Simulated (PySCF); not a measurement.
# C₃H₂F₄Si: core binding energies at several levels of theory, part 4 of 4

PySCF 2.14.0. Atoms count from 0. The steps go on from the part before.

### Step 8. Core-electron binding energies: SCAN, X2C

The job: settings as JSON, then the geometry in Å.

```
{"job": {"kind": "xps", "basis": "def2-TZVP"}, "charge": 0, "multiplicity": 1}
C      2.629613    -0.193686     0.197975
C      1.486628     0.221524     0.207168
Si    -0.228389     0.811931     0.235471
F     -0.428735     2.014941    -0.826814
C     -1.377912    -0.622855    -0.331027
F     -2.657753    -0.227405    -0.370437
F     -1.300273    -1.647277     0.531601
F     -1.060365    -1.087658    -1.542881
H      3.641466    -0.560926     0.188283
H     -0.653497     1.270714     1.576261
```

Method: delta-SCF UKS SCAN, def2-TZVP on the ionised atom, pcseg-1 elsewhere, spin-free X2C.

Standard output:

```text
ground state, core basis on atom 0 (C), 143 functions
  cycle   1  E = -804.92638261  |g| = 9.29e-01
  cycle   2  E = -804.59452599  |g| = 1.68e+00
  cycle   3  E = -805.08017530  |g| = 1.40e-01
  cycle   4  E = -805.08371938  |g| = 6.40e-02
  cycle   5  E = -805.08441794  |g| = 2.46e-02
  cycle   6  E = -805.08451294  |g| = 1.29e-02
  cycle   7  E = -805.08455213  |g| = 4.86e-03
  cycle   8  E = -805.08455743  |g| = 7.83e-04
  cycle   9  E = -805.08455795  |g| = 3.91e-04
  E(ground) = -805.10652898 Eh
hole in C 1s of atom 0
  cycle   1  E = -793.79542516  |g| = 1.46e+00
  cycle   2  E = -789.57127353  |g| = 2.66e+00
  cycle   3  E = -793.85859917  |g| = 1.00e+00
  cycle   4  E = -794.02144871  |g| = 8.13e-01
  cycle   5  E = -794.30692518  |g| = 3.08e-01
  cycle   6  E = -794.34750406  |g| = 8.93e-02
  cycle   7  E = -794.35170242  |g| = 4.13e-02
  cycle   8  E = -794.35255744  |g| = 1.35e-02
  cycle   9  E = -794.35289932  |g| = 9.57e-03
  cycle  10  E = -794.35309015  |g| = 7.86e-03
  cycle  11  E = -794.35324169  |g| = 4.49e-03
  cycle  12  E = -794.35329038  |g| = 1.82e-03
  cycle  13  E = -794.35329395  |g| = 1.41e-03
  cycle  14  E = -794.35329652  |g| = 9.26e-04
  cycle  15  E = -794.35329418  |g| = 1.15e-04
  E(ion) = -794.37488108 Eh   <S^2> = 0.8658   hole on atom = 1.000   binding energy = 292.023 eV
ground state, core basis on atom 1 (C), 143 functions
  cycle   1  E = -805.08654981  |g| = 3.31e-02
  cycle   2  E = -805.08459544  |g| = 9.12e-02
  cycle   3  E = -805.08680581  |g| = 7.99e-03
  cycle   4  E = -805.08682518  |g| = 2.59e-03
  cycle   5  E = -805.08682444  |g| = 1.02e-03
  cycle   6  E = -805.08682374  |g| = 2.39e-04
  E(ground) = -805.10850114 Eh
hole in C 1s of atom 1
  cycle   1  E = -793.81812073  |g| = 1.47e+00
  cycle   2  E = -792.68628237  |g| = 1.84e+00
  cycle   3  E = -794.12233260  |g| = 7.32e-01
  cycle   4  E = -794.30796244  |g| = 3.28e-01
  cycle   5  E = -794.35633152  |g| = 1.47e-01
  cycle   6  E = -794.36841366  |g| = 4.33e-02
  cycle   7  E = -794.36934639  |g| = 2.06e-02
  cycle   8  E = -794.36974604  |g| = 1.15e-02
  cycle   9  E = -794.37014317  |g| = 7.16e-03
  cycle  10  E = -794.37033640  |g| = 3.99e-03
  cycle  11  E = -794.37035119  |g| = 3.40e-03
  cycle  12  E = -794.37035967  |g| = 1.42e-03
  cycle  13  E = -794.37036057  |g| = 2.42e-04
  E(ion) = -794.39147921 Eh   <S^2> = 0.8518   hole on atom = 1.000   binding energy = 291.625 eV
ground state, core basis on atom 2 (Si), 145 functions
  cycle   1  E = -805.11871334  |g| = 5.91e-02
  cycle   2  E = -805.11575394  |g| = 1.19e-01
  cycle   3  E = -805.11900475  |g| = 3.70e-02
  cycle   4  E = -805.11934206  |g| = 7.80e-03
  cycle   5  E = -805.11935368  |g| = 1.62e-03
  cycle   6  E = -805.11935224  |g| = 5.25e-04
  cycle   7  E = -805.11935354  |g| = 1.58e-04
  E(ground) = -805.09886858 Eh
hole in Si 1s of atom 2
  cycle   1  E = -736.09231883  |g| = 2.95e+00
  cycle   2  E = -735.47724165  |g| = 2.05e+00
  cycle   3  E = -735.91591599  |g| = 1.36e+00
  cycle   4  E = -736.84433082  |g| = 5.75e-01
  cycle   5  E = -736.97656817  |g| = 2.66e-01
  cycle   6  E = -737.01326486  |g| = 8.35e-02
  cycle   7  E = -737.01619522  |g| = 2.46e-02
  cycle   8  E = -737.01641255  |g| = 8.65e-03
  cycle   9  E = -737.01643874  |g| = 5.05e-03
  cycle  10  E = -737.01644697  |g| = 1.25e-03
  cycle  11  E = -737.01645004  |g| = 5.57e-04
  cycle  12  E = -737.01644899  |g| = 2.71e-04
  E(ion) = -737.00734087 Eh   <S^2> = 0.7520   hole on atom = 1.000   binding energy = 1852.865 eV
hole in Si 2p of atom 2
  cycle   1  E = -800.77034280  |g| = 1.19e+00
  cycle   2  E = -800.14184128  |g| = 1.39e+00
  cycle   3  E = -800.69765713  |g| = 8.21e-01
  cycle   4  E = -801.03413713  |g| = 2.94e-01
  cycle   5  E = -801.07135269  |g| = 1.17e-01
  cycle   6  E = -801.07787509  |g| = 4.01e-02
  cycle   7  E = -801.07858119  |g| = 1.33e-02
  cycle   8  E = -801.07864658  |g| = 3.96e-03
  cycle   9  E = -801.07865515  |g| = 1.91e-03
  cycle  10  E = -801.07865674  |g| = 6.50e-04
  cycle  11  E = -801.07865658  |g| = 3.14e-04
  E(ion) = -801.07307448 Eh   <S^2> = 0.7513   hole on atom = 1.003   binding energy = 109.547 eV
  2p3/2 = 109.290 eV   2p1/2 = 109.904 eV
ground state, core basis on atom 3 (F), 143 functions
  cycle   1  E = -805.12162100  |g| = 7.47e-02
  cycle   2  E = -805.12004998  |g| = 1.25e-01
  cycle   3  E = -805.12225797  |g| = 1.60e-02
  cycle   4  E = -805.12226788  |g| = 1.34e-02
  cycle   5  E = -805.12231245  |g| = 2.23e-03
  cycle   6  E = -805.12231170  |g| = 5.08e-04
  cycle   7  E = -805.12231609  |g| = 1.22e-04
  E(ground) = -805.14592642 Eh
hole in F 1s of atom 3
  cycle   1  E = -778.75388716  |g| = 2.46e+00
  cycle   2  E = -778.60738119  |g| = 1.89e+00
  cycle   3  E = -779.40298026  |g| = 6.44e-01
  cycle   4  E = -779.37070642  |g| = 6.38e-01
  cycle   5  E = -779.61328873  |g| = 1.24e-01
  cycle   6  E = -779.62063208  |g| = 5.66e-02
  cycle   7  E = -779.62183292  |g| = 1.71e-02
  cycle   8  E = -779.62193359  |g| = 4.63e-03
  cycle   9  E = -779.62194586  |g| = 1.29e-03
  cycle  10  E = -779.62194467  |g| = 6.96e-04
  cycle  11  E = -779.62194585  |g| = 3.37e-04
  E(ion) = -779.65358843 Eh   <S^2> = 0.7559   hole on atom = 1.000   binding energy = 693.682 eV
ground state, core basis on atom 4 (C), 143 functions
  cycle   1  E = -805.09080596  |g| = 1.22e-01
  cycle   2  E = -805.08546591  |g| = 2.18e-01
  cycle   3  E = -805.09302110  |g| = 1.67e-02
  cycle   4  E = -805.09305503  |g| = 1.17e-02
  cycle   5  E = -805.09309526  |g| = 1.27e-03
  cycle   6  E = -805.09309366  |g| = 7.03e-04
  cycle   7  E = -805.09309318  |g| = 1.68e-04
  E(ground) = -805.11347222 Eh
hole in C 1s of atom 4
  cycle   1  E = -793.60798013  |g| = 1.47e+00
  cycle   2  E = -785.95100041  |g| = 3.20e+00
  cycle   3  E = -787.58694949  |g| = 3.02e+00
  cycle   4  E = -793.97702646  |g| = 5.85e-01
  cycle   5  E = -794.01002388  |g| = 5.75e-01
  cycle   6  E = -794.12155713  |g| = 1.72e-01
  cycle   7  E = -794.12146216  |g| = 1.57e-01
  cycle   8  E = -794.13184512  |g| = 8.06e-02
  cycle   9  E = -794.13487847  |g| = 8.34e-03
  cycle  10  E = -794.13491072  |g| = 2.82e-03
  cycle  11  E = -794.13491358  |g| = 2.12e-03
  cycle  12  E = -794.13491521  |g| = 9.30e-04
  cycle  13  E = -794.13491690  |g| = 3.64e-04
  E(ion) = -794.15880860 Eh   <S^2> = 0.7697   hole on atom = 1.000   binding energy = 298.092 eV
ground state, core basis on atom 5 (F), 143 functions
  cycle   1  E = -805.12082922  |g| = 6.11e-02
  cycle   2  E = -805.11993219  |g| = 9.46e-02
  cycle   3  E = -805.12118120  |g| = 1.56e-02
  cycle   4  E = -805.12119160  |g| = 1.23e-02
  cycle   5  E = -805.12122933  |g| = 2.29e-03
  cycle   6  E = -805.12122972  |g| = 3.96e-04
  E(ground) = -805.14375201 Eh
hole in F 1s of atom 5
  cycle   1  E = -778.72055821  |g| = 2.46e+00
  cycle   2  E = -777.01159312  |g| = 2.37e+00
  cycle   3  E = -777.92714526  |g| = 1.57e+00
  cycle   4  E = -779.51870545  |g| = 3.75e-01
  cycle   5  E = -779.41134086  |g| = 5.47e-01
  cycle   6  E = -779.57404712  |g| = 1.27e-01
  cycle   7  E = -779.58208906  |g| = 2.41e-02
  cycle   8  E = -779.58226537  |g| = 1.62e-02
  cycle   9  E = -779.58235111  |g| = 4.66e-03
  cycle  10  E = -779.58235704  |g| = 1.26e-03
  cycle  11  E = -779.58235748  |g| = 7.06e-04
  cycle  12  E = -779.58235672  |g| = 3.06e-04
  E(ion) = -779.61288961 Eh   <S^2> = 0.7568   hole on atom = 1.000   binding energy = 694.730 eV
```

Run time: 44 s. Hardware: 1 thread of Arm Neoverse V1, shared host; peak memory 0.54 GiB.

The holes in one table. −ε is the ground-state orbital energy:

| hole | stands for | environment | ΔSCF (eV; 2p as the shell's mean) | −ε (eV) | ⟨S²⟩ |
| --- | --- | --- | --- | --- | --- |
| C1s on C0 | C0 | terminal alkyne carbon | 292.02 (doubtful) | 274.8 | 0.866 |
| C1s on C1 | C1 | alkyne carbon | 291.63 (doubtful) | 274.2 | 0.852 |
| Si1s on Si2 | Si2 | silicon bonded to 2 C, F, H | 1852.86 | 1796.5 | 0.752 |
| Si2p on Si2 | Si2 | silicon bonded to 2 C, F, H | 109.49 | 98.4 | 0.751 |
| F1s on F3 | F3 | fluorine bonded to Si | 693.68 | 667.1 | 0.756 |
| C1s on C4 | C4 | CF3 carbon | 298.09 | 280.1 | 0.770 |
| F1s on F5 | F5, F6, F7 | fluorine of a CF3 group | 694.73 | 668.1 | 0.757 |

Each hole run stands for the others of its class of like atoms.

Doubtful: the ion did not converge, its hole moved, or its ⟨S²⟩ is well above 0.75.

With the spin-orbit splitting: Si2 2p3/2 109.29, 2p1/2 109.90 eV. The table gives each 2p level as the mean over the whole 2p shell (two parts 2p3/2, one part 2p1/2), which differs a little from the single hole in the log.

### Step 9. X-ray photoelectron lines: SCAN, non-relativistic

The job, as its differences from that of step 8:

```diff
@@ -1,2 +1,2 @@
-{"job": {"kind": "xps", "basis": "def2-TZVP"}, "charge": 0, "multiplicity": 1}
+{"job": {"kind": "xps", "x2c": false}, "charge": 0, "multiplicity": 1}
 C      2.629613    -0.193686     0.197975
```

Method: delta-SCF UKS SCAN, pcX-2 on the ionised atom, pcseg-1 elsewhere, non-relativistic.

Standard output:

```text
ground state, core basis on atom 0 (C), 157 functions
  cycle   1  E = -804.00343004  |g| = 9.23e-01
  cycle   2  E = -803.68374435  |g| = 1.66e+00
  cycle   3  E = -804.15429088  |g| = 1.41e-01
  cycle   4  E = -804.15773223  |g| = 6.57e-02
  cycle   5  E = -804.15844259  |g| = 2.80e-02
  cycle   6  E = -804.15858041  |g| = 1.38e-02
  cycle   7  E = -804.15862759  |g| = 4.49e-03
  cycle   8  E = -804.15863014  |g| = 7.73e-04
  cycle   9  E = -804.15862922  |g| = 3.85e-04
  E(ground) = -804.18023705 Eh
hole in C 1s of atom 0
  cycle   1  E = -792.87119226  |g| = 1.50e+00
  cycle   2  E = -788.74370958  |g| = 2.80e+00
  cycle   3  E = -792.98027081  |g| = 9.78e-01
  cycle   4  E = -793.12871070  |g| = 8.15e-01
  cycle   5  E = -793.39949022  |g| = 3.17e-01
  cycle   6  E = -793.44223260  |g| = 7.99e-02
  cycle   7  E = -793.44561253  |g| = 4.05e-02
  cycle   8  E = -793.44646407  |g| = 1.53e-02
  cycle   9  E = -793.44684384  |g| = 9.93e-03
  cycle  10  E = -793.44706149  |g| = 8.05e-03
  cycle  11  E = -793.44718209  |g| = 4.70e-03
  cycle  12  E = -793.44722157  |g| = 1.80e-03
  cycle  13  E = -793.44722373  |g| = 1.33e-03
  cycle  14  E = -793.44722513  |g| = 6.32e-04
  cycle  15  E = -793.44722576  |g| = 1.12e-04
  E(ion) = -793.46859972 Eh   <S^2> = 0.8770   hole on atom = 1.000   binding energy = 291.478 eV
ground state, core basis on atom 1 (C), 157 functions
  cycle   1  E = -804.16008089  |g| = 4.89e-02
  cycle   2  E = -804.15836150  |g| = 8.60e-02
  cycle   3  E = -804.16006230  |g| = 3.07e-02
  cycle   4  E = -804.16031768  |g| = 6.14e-03
  cycle   5  E = -804.16032474  |g| = 1.58e-03
  cycle   6  E = -804.16032538  |g| = 2.39e-04
  E(ground) = -804.18165844 Eh
hole in C 1s of atom 1
  cycle   1  E = -792.89429154  |g| = 1.50e+00
  cycle   2  E = -791.70909228  |g| = 2.02e+00
  cycle   3  E = -793.28747646  |g| = 6.31e-01
  cycle   4  E = -793.39724337  |g| = 3.62e-01
  cycle   5  E = -793.45250191  |g| = 1.32e-01
  cycle   6  E = -793.46229812  |g| = 4.15e-02
  cycle   7  E = -793.46323669  |g| = 2.14e-02
  cycle   8  E = -793.46365882  |g| = 1.27e-02
  cycle   9  E = -793.46398827  |g| = 7.57e-03
  cycle  10  E = -793.46415301  |g| = 3.99e-03
  cycle  11  E = -793.46417302  |g| = 3.41e-03
  cycle  12  E = -793.46417856  |g| = 1.32e-03
  cycle  13  E = -793.46417920  |g| = 1.81e-04
  E(ion) = -793.48522185 Eh   <S^2> = 0.8587   hole on atom = 1.000   binding energy = 291.065 eV
ground state, core basis on atom 2 (Si), 168 functions
  cycle   1  E = -804.20208402  |g| = 4.40e-02
  cycle   2  E = -804.20042089  |g| = 8.63e-02
  cycle   3  E = -804.20225892  |g| = 2.72e-02
  cycle   4  E = -804.20245096  |g| = 4.49e-03
  cycle   5  E = -804.20245361  |g| = 1.83e-03
  cycle   6  E = -804.20245440  |g| = 4.51e-04
  E(ground) = -804.18253945 Eh
hole in Si 1s of atom 2
  cycle   1  E = -735.36347993  |g| = 4.32e+00
  cycle   2  E = -734.76557233  |g| = 2.42e+00
  cycle   3  E = -735.00266145  |g| = 1.55e+00
  cycle   4  E = -736.12621448  |g| = 7.20e-01
  cycle   5  E = -736.33675553  |g| = 3.43e-01
  cycle   6  E = -736.39845204  |g| = 9.82e-02
  cycle   7  E = -736.40185111  |g| = 3.93e-02
  cycle   8  E = -736.40239191  |g| = 1.34e-02
  cycle   9  E = -736.40246726  |g| = 6.64e-03
  cycle  10  E = -736.40248153  |g| = 1.85e-03
  cycle  11  E = -736.40248333  |g| = 7.49e-04
  cycle  12  E = -736.40248286  |g| = 2.93e-04
  E(ion) = -736.39284389 Eh   <S^2> = 0.7523   hole on atom = 1.000   binding energy = 1844.652 eV
hole in Si 2p of atom 2
  cycle   1  E = -799.85764431  |g| = 1.23e+00
  cycle   2  E = -799.23377422  |g| = 1.45e+00
  cycle   3  E = -799.80683120  |g| = 8.07e-01
  cycle   4  E = -800.12591249  |g| = 2.98e-01
  cycle   5  E = -800.16374750  |g| = 1.21e-01
  cycle   6  E = -800.17062037  |g| = 4.11e-02
  cycle   7  E = -800.17134361  |g| = 1.46e-02
  cycle   8  E = -800.17141893  |g| = 4.62e-03
  cycle   9  E = -800.17142585  |g| = 2.27e-03
  cycle  10  E = -800.17142806  |g| = 6.64e-04
  cycle  11  E = -800.17142776  |g| = 3.26e-04
  E(ion) = -800.16527452 Eh   <S^2> = 0.7516   hole on atom = 1.003   binding energy = 109.315 eV
  2p3/2 = 109.060 eV   2p1/2 = 109.679 eV
ground state, core basis on atom 3 (F), 157 functions
  cycle   1  E = -804.19614325  |g| = 7.13e-02
  cycle   2  E = -804.19547216  |g| = 8.43e-02
  cycle   3  E = -804.19636848  |g| = 2.89e-02
  cycle   4  E = -804.19641192  |g| = 1.85e-02
  cycle   5  E = -804.19650101  |g| = 3.84e-03
  cycle   6  E = -804.19650684  |g| = 5.30e-04
  cycle   7  E = -804.19650380  |g| = 1.76e-04
  E(ground) = -804.22042924 Eh
hole in F 1s of atom 3
  cycle   1  E = -777.85489408  |g| = 2.58e+00
  cycle   2  E = -777.67971180  |g| = 2.16e+00
  cycle   3  E = -778.56318870  |g| = 5.94e-01
  cycle   4  E = -778.46192114  |g| = 6.72e-01
  cycle   5  E = -778.74024389  |g| = 1.19e-01
  cycle   6  E = -778.74678859  |g| = 5.82e-02
  cycle   7  E = -778.74811826  |g| = 1.81e-02
  cycle   8  E = -778.74822851  |g| = 5.09e-03
  cycle   9  E = -778.74824169  |g| = 1.31e-03
  cycle  10  E = -778.74824266  |g| = 6.84e-04
  cycle  11  E = -778.74824102  |g| = 3.29e-04
  E(ion) = -778.77963172 Eh   <S^2> = 0.7565   hole on atom = 1.000   binding energy = 692.279 eV
ground state, core basis on atom 4 (C), 157 functions
  cycle   1  E = -804.16553766  |g| = 1.25e-01
  cycle   2  E = -804.16054146  |g| = 2.12e-01
  cycle   3  E = -804.16764885  |g| = 1.76e-02
  cycle   4  E = -804.16753928  |g| = 2.59e-02
  cycle   5  E = -804.16772383  |g| = 2.15e-03
  cycle   6  E = -804.16772480  |g| = 1.16e-03
  cycle   7  E = -804.16772399  |g| = 1.51e-04
  E(ground) = -804.18787845 Eh
hole in C 1s of atom 4
  cycle   1  E = -792.68249726  |g| = 1.50e+00
  cycle   2  E = -784.87936911  |g| = 3.46e+00
  cycle   3  E = -792.26994545  |g| = 1.30e+00
  cycle   4  E = -793.15064901  |g| = 4.52e-01
  cycle   5  E = -793.16143642  |g| = 4.27e-01
  cycle   6  E = -793.21583464  |g| = 1.43e-01
  cycle   7  E = -793.22246096  |g| = 5.27e-02
  cycle   8  E = -793.22326134  |g| = 3.72e-02
  cycle   9  E = -793.22395640  |g| = 7.82e-03
  cycle  10  E = -793.22398908  |g| = 1.77e-03
  cycle  11  E = -793.22399130  |g| = 1.07e-03
  cycle  12  E = -793.22399176  |g| = 9.34e-04
  cycle  13  E = -793.22399019  |g| = 2.01e-04
  E(ion) = -793.24797020 Eh   <S^2> = 0.7714   hole on atom = 1.000   binding energy = 297.690 eV
ground state, core basis on atom 5 (F), 157 functions
  cycle   1  E = -804.19529982  |g| = 6.51e-02
  cycle   2  E = -804.19485166  |g| = 6.74e-02
  cycle   3  E = -804.19535635  |g| = 3.08e-02
  cycle   4  E = -804.19545231  |g| = 1.39e-02
  cycle   5  E = -804.19550311  |g| = 1.67e-03
  cycle   6  E = -804.19550459  |g| = 6.67e-04
  cycle   7  E = -804.19550198  |g| = 7.94e-05
  E(ground) = -804.21839164 Eh
hole in F 1s of atom 5
  cycle   1  E = -777.82029180  |g| = 2.57e+00
  cycle   2  E = -776.07620962  |g| = 2.62e+00
  cycle   3  E = -777.41607167  |g| = 1.42e+00
  cycle   4  E = -778.64089813  |g| = 3.72e-01
  cycle   5  E = -778.54028318  |g| = 5.42e-01
  cycle   6  E = -778.69906682  |g| = 1.24e-01
  cycle   7  E = -778.70636165  |g| = 2.73e-02
  cycle   8  E = -778.70658013  |g| = 1.21e-02
  cycle   9  E = -778.70662623  |g| = 3.74e-03
  cycle  10  E = -778.70663155  |g| = 1.43e-03
  cycle  11  E = -778.70663159  |g| = 7.72e-04
  cycle  12  E = -778.70663195  |g| = 2.62e-04
  E(ion) = -778.73733772 Eh   <S^2> = 0.7574   hole on atom = 1.000   binding energy = 693.375 eV
```

Wall time 46 s (1 thread of Arm Neoverse V1, shared host); peak memory 0.54 GiB.

The holes in one table. −ε is the ground-state orbital energy:

| hole | stands for | environment | ΔSCF (eV; 2p as the shell's mean) | −ε (eV) | ⟨S²⟩ |
| --- | --- | --- | --- | --- | --- |
| C1s on C0 | C0 | terminal alkyne carbon | 291.48 (doubtful) | 274.8 | 0.877 |
| C1s on C1 | C1 | alkyne carbon | 291.06 (doubtful) | 274.2 | 0.859 |
| Si1s on Si2 | Si2 | silicon bonded to 2 C, F, H | 1844.65 | 1791.4 | 0.752 |
| Si2p on Si2 | Si2 | silicon bonded to 2 C, F, H | 109.27 | 98.3 | 0.752 |
| F1s on F3 | F3 | fluorine bonded to Si | 692.28 | 666.4 | 0.757 |
| C1s on C4 | C4 | CF3 carbon | 297.69 | 280.2 | 0.771 |
| F1s on F5 | F5, F6, F7 | fluorine of a CF3 group | 693.37 | 667.4 | 0.757 |

Each hole run stands for the others of its class of like atoms.

Doubtful: the ion did not converge, its hole moved, or its ⟨S²⟩ is well above 0.75.

With the spin-orbit splitting: Si2 2p3/2 109.06, 2p1/2 109.68 eV. The table gives each 2p level as the mean over the whole 2p shell (two parts 2p3/2, one part 2p1/2), which differs a little from the single hole in the log.

### Step 10. What came out

The summary covers parts 1 to 4.

```
                                                                      quantity                               value
                                              F1s binding energies, SCAN/pcX-2             F5 694.01, F3 692.92 eV
                                             Si1s binding energies, SCAN/pcX-2                      Si2 1849.00 eV
                                             Si2p binding energies, SCAN/pcX-2                       Si2 109.22 eV
                  C1s binding energies, SCAN/pcX-2 (standing for 1 of 3 atoms)                        C4 297.78 eV
                                             C1s binding energies, B3LYP/pcX-2  C4 297.85, C0 291.77, C1 291.31 eV
                                             F1s binding energies, B3LYP/pcX-2             F5 693.70, F3 692.63 eV
                                            Si1s binding energies, B3LYP/pcX-2                      Si2 1847.72 eV
                                            Si2p binding energies, B3LYP/pcX-2                       Si2 109.26 eV
                                              C1s binding energies, PBE0/pcX-2  C4 297.32, C0 291.23, C1 290.80 eV
                                              F1s binding energies, PBE0/pcX-2             F5 693.13, F3 692.00 eV
                                             Si1s binding energies, PBE0/pcX-2                      Si2 1846.88 eV
                                             Si2p binding energies, PBE0/pcX-2                       Si2 108.92 eV
                                               C1s binding energies, PBE/pcX-2  C4 296.50, C0 290.69, C1 290.33 eV
                                               F1s binding energies, PBE/pcX-2             F5 692.75, F3 691.67 eV
                                              Si1s binding energies, PBE/pcX-2                      Si2 1845.47 eV
                                              Si2p binding energies, PBE/pcX-2                       Si2 108.35 eV
                                                F1s binding energies, HF/pcX-2             F5 693.41, F3 692.28 eV
                                               Si1s binding energies, HF/pcX-2                      Si2 1850.45 eV
                                               Si2p binding energies, HF/pcX-2                       Si2 109.18 eV
                    C1s binding energies, HF/pcX-2 (standing for 1 of 3 atoms)                        C4 298.47 eV
                                              F1s binding energies, SCAN/pcX-1             F5 694.20, F3 693.16 eV
                                             Si1s binding energies, SCAN/pcX-1                      Si2 1849.15 eV
                                             Si2p binding energies, SCAN/pcX-1                       Si2 109.50 eV
                  C1s binding energies, SCAN/pcX-1 (standing for 1 of 3 atoms)                        C4 297.80 eV
                                          F1s binding energies, SCAN/def2-TZVP             F5 694.73, F3 693.68 eV
                                         Si1s binding energies, SCAN/def2-TZVP                      Si2 1852.86 eV
                                         Si2p binding energies, SCAN/def2-TZVP                       Si2 109.49 eV
              C1s binding energies, SCAN/def2-TZVP (standing for 1 of 3 atoms)                        C4 298.09 eV
                            F1s binding energies, SCAN/pcX-2, non-relativistic             F5 693.37, F3 692.28 eV
                           Si1s binding energies, SCAN/pcX-2, non-relativistic                      Si2 1844.65 eV
                           Si2p binding energies, SCAN/pcX-2, non-relativistic                       Si2 109.27 eV
C1s binding energies, SCAN/pcX-2, non-relativistic (standing for 1 of 3 atoms)                        C4 297.69 eV
```

What this shows: At B3LYP/pcX-2: C4 (CF3 carbon) binds its C1s electron 6.54 eV more tightly than C1 (alkyne carbon). At B3LYP/pcX-2: F5 (fluorine of a CF3 group) binds its F1s electron 1.07 eV more tightly than F3 (fluorine bonded to Si). At PBE/pcX-2: C4 (CF3 carbon) binds its C1s electron 6.17 eV more tightly than C1 (alkyne carbon). At HF/pcX-2: F5 (fluorine of a CF3 group) binds its F1s electron 1.14 eV more tightly than F3 (fluorine bonded to Si). At SCAN/pcX-1: The F1s levels kept as sound span 1.04 eV, from F3 (fluorine bonded to Si) up to F5 (fluorine of a CF3 group). At SCAN/pcX-2, non-relativistic: The F1s levels kept as sound span 1.10 eV, from F3 (fluorine bonded to Si) up to F5 (fluorine of a CF3 group).
